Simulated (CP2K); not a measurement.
# C3H7B (SMILES B/C=C/C): a chain of runs, part 3 of 3

CP2K 2026.2. The steps go on from the part before.

**5. Energy and gradient at PM6 (run 4)**

Input file molecule.pdb:

```
HETATM    1 B    MOL A   1       6.209  10.277   7.903  1.00  0.00           B
HETATM    2 C    MOL A   1       6.662   8.868   8.047  1.00  0.00           C
HETATM    3 C    MOL A   1       6.856   8.039   6.966  1.00  0.00           C
HETATM    4 C    MOL A   1       7.312   6.619   7.106  1.00  0.00           C
HETATM    5 H    MOL A   1       5.999  10.735   6.835  1.00  0.00           H
HETATM    6 H    MOL A   1       6.056  10.952   8.861  1.00  0.00           H
HETATM    7 H    MOL A   1       6.840   8.500   9.050  1.00  0.00           H
HETATM    8 H    MOL A   1       6.683   8.389   5.962  1.00  0.00           H
HETATM    9 H    MOL A   1       6.603   6.045   7.714  1.00  0.00           H
HETATM   10 H    MOL A   1       8.287   6.575   7.605  1.00  0.00           H
HETATM   11 H    MOL A   1       7.405   6.124   6.137  1.00  0.00           H
END
```

Input file gas.inp:

```
&FORCE_EVAL
    METHOD QS
    &DFT
        &QS
            METHOD PM6
            EPS_DEFAULT 1.0E-10
            &SE
                &COULOMB
                    CUTOFF [angstrom] 50
                    RC_RANGE [angstrom] 0
                &END COULOMB
                &EXCHANGE
                    CUTOFF [angstrom] 50
                    RC_RANGE [angstrom] 0
                &END EXCHANGE
            &END SE
        &END QS
        &POISSON
            PERIODIC NONE
            POISSON_SOLVER ANALYTIC
        &END POISSON
        &SCF
            SCF_GUESS ATOMIC
            EPS_SCF 1.0E-07
            MAX_SCF 100
            ADDED_MOS 2
            &DIAGONALIZATION
                ALGORITHM STANDARD
            &END DIAGONALIZATION
            &MIXING
                METHOD DIRECT_P_MIXING
                ALPHA 0.4
            &END MIXING
        &END SCF
        &PRINT
            &MOMENTS
                PERIODIC F
                REFERENCE COM
                MAX_MOMENT 1
            &END MOMENTS
            &MO ON
                ENERGIES T
                OCCUPATION_NUMBERS T
                NDIGITS 6
                &EACH
                    QS_SCF 0
                &END EACH
                ADD_LAST NUMERIC
            &END MO
            &HIRSHFELD OFF
            &END HIRSHFELD
        &END PRINT
    &END DFT
    &SUBSYS
        &CELL
            ABC 14.3 16.9 15.1
            PERIODIC NONE
        &END CELL
        &TOPOLOGY
            COORD_FILE_NAME molecule.pdb
            COORD_FILE_FORMAT PDB
            CONN_FILE_FORMAT OFF
            &CENTER_COORDINATES
            &END CENTER_COORDINATES
        &END TOPOLOGY
    &END SUBSYS
    &PRINT
        &FORCES ON
        &END FORCES
    &END PRINT
&END FORCE_EVAL

&GLOBAL
    PROJECT gas
    RUN_TYPE ENERGY_FORCE
    PRINT_LEVEL MEDIUM
&END GLOBAL
```

Run with:

```bash
$ OMP_NUM_THREADS=1 cp2k.psmp gas.inp > gas.out
```

The program printed, cut to the lines that bear on the results:

```text
CP2K| version string:                                       CP2K version 2026.2
[...]
 GLOBAL| Method name                                                        CP2K
[...]
 GLOBAL| Run type                                                   ENERGY_FORCE
[...]
                             - Atoms:                                         11
[...]
                             - Spherical basis functions:                     23
[...]
 Number of electrons:                                                         22
[...]
  *** SCF run converged in    21 steps ***
  Core-core repulsion energy [eV]:                           1291.56739964540316
  Core Hamiltonian energy [eV]:                              -800.68992192823725
  Two-electron integral energy [eV]:                        -2015.13019043803888
  Electronic energy [eV]:                                   -1808.25501714725647
  Total energy [eV]:                                         -516.68761750185365
  Atomic reference energy [eV]:                               517.80160669857901
  Heat of formation [kcal/mol]:                                25.68920319065619
[...]
 ENERGY| Total FORCE_EVAL ( QS ) energy [hartree]            -18.987921387076536
[...]
```

Run time: 1.4 s. Hardware: 1 thread of Intel Xeon Platinum 8259CL at 2.50GHz (Skylake/Cascade Lake), shared host; peak memory 0.19 GiB.

**6. Summary of results**

What follows sums up all 3 parts.

| quantity | value |
| --- | --- |
| run 1, PM6: total energy at the end | -18.99146 Eh |
| run 1, PM6: dipole moment | 1.71 D |
| run 1, PM6: heat of formation | 23.5 kcal/mol |
| doublet anion, run 2: total energy | -19.01995 Eh |
| doublet anion, run 2: heat of formation at this unrelaxed shape | 5.6 kcal/mol |
| doublet anion, run 2: largest force on an atom | 2.423 eV/Å |
| doublet anion, run 3: total energy at the end | -19.02275 Eh |
| doublet anion, run 3: heat of formation | 3.8 kcal/mol |
| run 4, PM6: total energy | -18.98792 Eh |
| run 4, PM6: dipole moment | 2.09 D |
| run 4, PM6: HOMO energy | -10.20 eV |
| run 4, PM6: LUMO energy | -0.43 eV |
| run 4, PM6: HOMO–LUMO gap | 9.77 eV |
| run 4, PM6: heat of formation at this unrelaxed shape | 25.7 kcal/mol |
| run 4, PM6: largest force on an atom | 3.254 eV/Å |
| adiabatic electron affinity (to the doublet anion, no zero-point term) | 0.851 eV |

The adiabatic electron affinity (to the doublet anion, no zero-point term) is 0.85 eV (19.6 kcal/mol). The largest force (run 4, PM6) is 3.25 eV/Å: the shape isn't a stationary point for this species at this level. The optimisation (run 1, PM6) took 10 steps. The optimisation (doublet anion, run 3) took 9 steps.
